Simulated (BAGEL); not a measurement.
# CH4BFSe (SMILES C[Se]BF) at PBE0/cc-pVDZ (density fitting with qzvpp-jkfit)

Aim: the energy change on altering one bond length of CH4BFSe at PBE0/cc-pVDZ (density fitting with qzvpp-jkfit), from 2 runs. 

The results are computed with BAGEL 1.2.2.

4 further runs of the same task are left out: 2 that didn't finish, 2 set aside as unsound or not needed. Runs told in other sessions of the task aren't counted.

**1. The system as given**

The species is CH4BFSe (8 atoms), meant as a singlet with charge 0. As SMILES, `C[Se]BF`. The coordinates come from a PBE0-D4/def2-TZVP relaxation. This is one conformer, not always the lowest.

Bond lengths: C1–Se2 1.951 Å, Se2–B3 1.922 Å, B3–F4 1.322 Å, C1–H5 1.088 Å, C1–H6 1.088 Å, C1–H7 1.088 Å, B3–H8 1.198 Å. Angles: C1–Se2–B3 98.6°, Se2–B3–F4 119.1°, Se2–C1–H5 109.1°, Se2–C1–H6 108.7°, Se2–C1–H7 108.8°, Se2–B3–H8 121.2°, F4–B3–H8 119.7°, H5–C1–H6 110.1°, H5–C1–H7 110.1°, H6–C1–H7 110.1°.

**2. A single-point energy at PBE0/cc-pVDZ (density fitting with qzvpp-jkfit)**

Contents of input.json:

```json
{ "bagel" : [

{
  "title" : "molecule",
  "basis" : "cc-pvdz.json",
  "df_basis" : "qzvpp-jkfit",
  "angstrom" : true,
  "geometry" : [
    { "atom" : "C", "xyz" : [      -0.616800,       1.012200,      -0.552300 ] },
    { "atom" : "Se", "xyz" : [       0.736900,       0.681100,       0.812600 ] },
    { "atom" : "B", "xyz" : [       0.806100,      -1.235400,       0.688400 ] },
    { "atom" : "F", "xyz" : [       1.634200,      -1.902200,       1.474400 ] },
    { "atom" : "H", "xyz" : [      -0.942100,       0.061000,      -0.968400 ] },
    { "atom" : "H", "xyz" : [      -1.457800,       1.525900,      -0.092200 ] },
    { "atom" : "H", "xyz" : [      -0.182300,       1.632700,      -1.332700 ] },
    { "atom" : "H", "xyz" : [       0.114100,      -1.832300,      -0.085600 ] }
  ]
},

{ "title" : "ks", "xc_func" : "pbe0" },

{ "title" : "print", "file" : "orbitals.molden", "orbitals" : true }

]}
```

The basis set cc-pVDZ is read from a file made from the Basis Set Exchange's data (not shown).

Command:

```sh
$ BAGEL_NUM_THREADS=1 BAGEL input.json > input.out
```

What it wrote:

```text
* using 1 threads per process

  ===============================================================
  ===============================================================

  *** Geometry ***

  { "atom" : "C", "xyz" : [     -1.165583,      1.912781,     -1.043696 ] },
  { "atom" : "Se", "xyz" : [      1.392539,      1.287092,      1.535591 ] },
  { "atom" : "B", "xyz" : [      1.523308,     -2.334568,      1.300887 ] },
  { "atom" : "F", "xyz" : [      3.088190,     -3.594637,      2.786212 ] },
  { "atom" : "H", "xyz" : [     -1.780311,      0.115273,     -1.830011 ] },
  { "atom" : "H", "xyz" : [     -2.754843,      2.883533,     -0.174233 ] },
  { "atom" : "H", "xyz" : [     -0.344497,      3.085356,     -2.518438 ] },
  { "atom" : "H", "xyz" : [      0.215618,     -3.462545,     -0.161761 ] },

  Number of auxiliary basis functions:      565

  Since a DF basis is specified, we compute 2- and 3-index integrals:
    o Being stored without compression. Storage requirement is 0.036 GB

  Number of basis functions:       89
  Number of electrons      :       58

    * METHOD: MOLECULE                             0.30

  *** Kohn-Sham DFT ***

    * Removing 13712 points whose weight is below 1.00e-10
    * Grid points: 105536

  === Nuclear Repulsion ===
   239.0582970931

       - DIIS with orbital gradients will be used.

  === KS iteration (pbe0 / cc-pvdz.json) ===
      0      -2515.92076460          0.08622520           0.39
      1      -2410.08896662          0.30068230           0.37
      2      -2498.64939776          0.07735647           0.38
      3      -2386.21066199          0.27297528           0.38
      4      -2400.29488098          0.21805032           0.37
      5      -2409.71020232          0.20687843           0.38
      6      -2410.15641235          0.20657212           0.38
      7      -2410.10047590          0.20877685           0.38
      8      -2500.97663773          0.09367655           0.38
      9      -2528.61613430          0.15171266           0.38
     10      -2546.93177564          0.11072693           0.37
     11      -2446.47215285          0.31502348           0.38
     12      -2480.57637015          0.31772142           0.38
     13      -2540.10789751          0.19094255           0.38
     14      -2517.30031822          0.09675387           0.39
     15      -2537.22970650          0.13090663           0.38
     16      -2542.73617985          0.11585869           0.38
     17      -2551.03784641          0.11049599           0.38
     18      -2543.27532866          0.12533216           0.38
     19      -2543.11795311          0.12631766           0.39
     20      -2513.97376490          0.11835161           0.38
     21      -2544.60617932          0.12753186           0.37
     22      -2564.99563874          0.04368837           0.38
     23      -2563.75351434          0.05623149           0.38
     24      -2563.86574108          0.05524833           0.38
     25      -2563.60157362          0.05884530           0.38
     26      -2560.02412937          0.08917616           0.38
     27      -2566.25909264          0.01182457           0.38
     28      -2566.30702666          0.00710938           0.38
     29      -2566.33879322          0.00111642           0.38
     30      -2566.33958887          0.00040108           0.38
     31      -2566.33969535          0.00007819           0.38
     32      -2566.33969952          0.00002734           0.37
     33      -2566.33970009          0.00000467           0.39
     34      -2566.33970010          0.00000235           0.38
     35      -2566.33970010          0.00000038           0.38
     36      -2566.33970010          0.00000039           0.37
     37      -2566.33970010          0.00000007           0.37
     38      -2566.33970010          0.00000003           0.38
     39      -2566.33970010          0.00000001           0.38
     40      -2566.33970010          0.00000001           0.38
    * SCF iteration converged.

    * Permanent dipole moment:
           (    0.546671,    -0.292384,     0.534656) a.u.

    * METHOD: KS                                  16.09

    * METHOD: PRINT                                0.01

  ===============================================================
```

Wall time 17 s (1 thread of Arm Neoverse V2, shared host); peak memory 0.48 GiB.

**3. The distorted shape, same level**

Contents of input.json:

```json
{ "bagel" : [

{
  "title" : "molecule",
  "basis" : "cc-pvdz.json",
  "df_basis" : "qzvpp-jkfit",
  "angstrom" : true,
  "geometry" : [
    { "atom" : "C", "xyz" : [   -1.022937,    1.111537,   -0.961797 ] },
    { "atom" : "Se", "xyz" : [    0.736900,    0.681100,    0.812600 ] },
    { "atom" : "B", "xyz" : [    0.806100,   -1.235400,    0.688400 ] },
    { "atom" : "F", "xyz" : [    1.634200,   -1.902200,    1.474400 ] },
    { "atom" : "H", "xyz" : [   -1.348237,    0.160337,   -1.377897 ] },
    { "atom" : "H", "xyz" : [   -1.863937,    1.625237,   -0.501697 ] },
    { "atom" : "H", "xyz" : [   -0.588437,    1.732037,   -1.742197 ] },
    { "atom" : "H", "xyz" : [    0.114100,   -1.832300,   -0.085600 ] }
  ]
},
{
  "title" : "ks",
  "xc_func" : "pbe0",
  "charge" : 0
},
{
  "title" : "print",
  "file" : "orbitals.molden",
  "orbitals" : true
}

]}
```

The basis set cc-pVDZ is read from a file made from the Basis Set Exchange's data (not shown).

Command:

```sh
$ BAGEL_NUM_THREADS=1 BAGEL input.json > input.out
```

What it wrote:

```text
* using 1 threads per process

  ===============================================================
  ===============================================================

  *** Geometry ***

  { "atom" : "C", "xyz" : [     -1.933071,      2.100501,     -1.817533 ] },
  { "atom" : "Se", "xyz" : [      1.392539,      1.287092,      1.535591 ] },
  { "atom" : "B", "xyz" : [      1.523308,     -2.334568,      1.300887 ] },
  { "atom" : "F", "xyz" : [      3.088190,     -3.594637,      2.786212 ] },
  { "atom" : "H", "xyz" : [     -2.547799,      0.302993,     -2.603848 ] },
  { "atom" : "H", "xyz" : [     -3.522330,      3.071253,     -0.948070 ] },
  { "atom" : "H", "xyz" : [     -1.111985,      3.273076,     -3.292275 ] },
  { "atom" : "H", "xyz" : [      0.215618,     -3.462545,     -0.161761 ] },

  Number of auxiliary basis functions:      565

  Since a DF basis is specified, we compute 2- and 3-index integrals:
    o Being stored without compression. Storage requirement is 0.036 GB

  Number of basis functions:       89
  Number of electrons      :       58

    * METHOD: MOLECULE                             0.30

  *** Kohn-Sham DFT ***

    * Removing 12933 points whose weight is below 1.00e-10
    * Grid points: 106315

  === Nuclear Repulsion ===
   220.2423114768

       - DIIS with orbital gradients will be used.

  === KS iteration (pbe0 / cc-pvdz.json) ===
      0      -2518.55604987          0.06720979           0.37
      1      -2362.75432801          0.21596277           0.37
      2      -2497.19838509          0.06766333           0.37
      3      -2401.92623522          0.22665913           0.37
      4      -2419.78866871          0.17697413           0.37
      5      -2421.69389145          0.16306980           0.36
      6      -2423.90957357          0.16155609           0.36
      7      -2546.50672680          0.08554849           0.36
      8      -2499.40482140          0.08487096           0.37
      9      -2557.06392382          0.07776642           0.37
     10      -2556.00613239          0.07730839           0.37
     11      -2555.49686926          0.09326869           0.36
     12      -2558.09535344          0.07850611           0.37
     13      -2558.18273946          0.07807594           0.37
     14      -2519.09570260          0.17015578           0.36
     15      -2564.91923901          0.03526272           0.37
     16      -2565.96556956          0.02026931           0.37
     17      -2566.17715411          0.01307142           0.36
     18      -2566.28597426          0.00171832           0.37
     19      -2566.28767686          0.00091540           0.37
     20      -2566.28819895          0.00026465           0.37
     21      -2566.28824412          0.00008206           0.38
     22      -2566.28824927          0.00001285           0.37
     23      -2566.28824942          0.00000264           0.37
     24      -2566.28824943          0.00000055           0.37
     25      -2566.28824943          0.00000022           0.37
     26      -2566.28824943          0.00000007           0.37
     27      -2566.28824943          0.00000002           0.38
     28      -2566.28824943          0.00000001           0.37
    * SCF iteration converged.

    * Permanent dipole moment:
           (    0.671899,    -0.313396,     0.661816) a.u.

    * METHOD: KS                                  11.21

    * METHOD: PRINT                                0.01

  ===============================================================
```

It took 12 s on 1 thread of Arm Neoverse V2, shared host; peak memory 0.48 GiB.

**4. What came out**

At PBE0/cc-pVDZ (density fitting with qzvpp-jkfit):

| quantity | value |
| --- | --- |
| first shape: total energy | -2566.33970 Eh |
| first shape: dipole moment | 2.08 D |
| first shape: HOMO energy | -7.15 eV |
| first shape: LUMO energy | -0.41 eV |
| first shape: HOMO–LUMO gap | 6.73 eV |
| distorted shape: total energy | -2566.28825 Eh |
| distorted shape: dipole moment | 2.53 D |
| distorted shape: HOMO energy | -7.27 eV |
| distorted shape: LUMO energy | -2.48 eV |
| distorted shape: HOMO–LUMO gap | 4.78 eV |
| energy change with the C1–Se2 bond stretched from 1.951 to 2.536 Å | 1.400 eV |

What this shows: With the C1–Se2 bond stretched from 1.951 to 2.536 Å the energy rises by 1.40 eV (135 kJ/mol). The first shape isn't relaxed at this level, so the change isn't measured from a minimum.
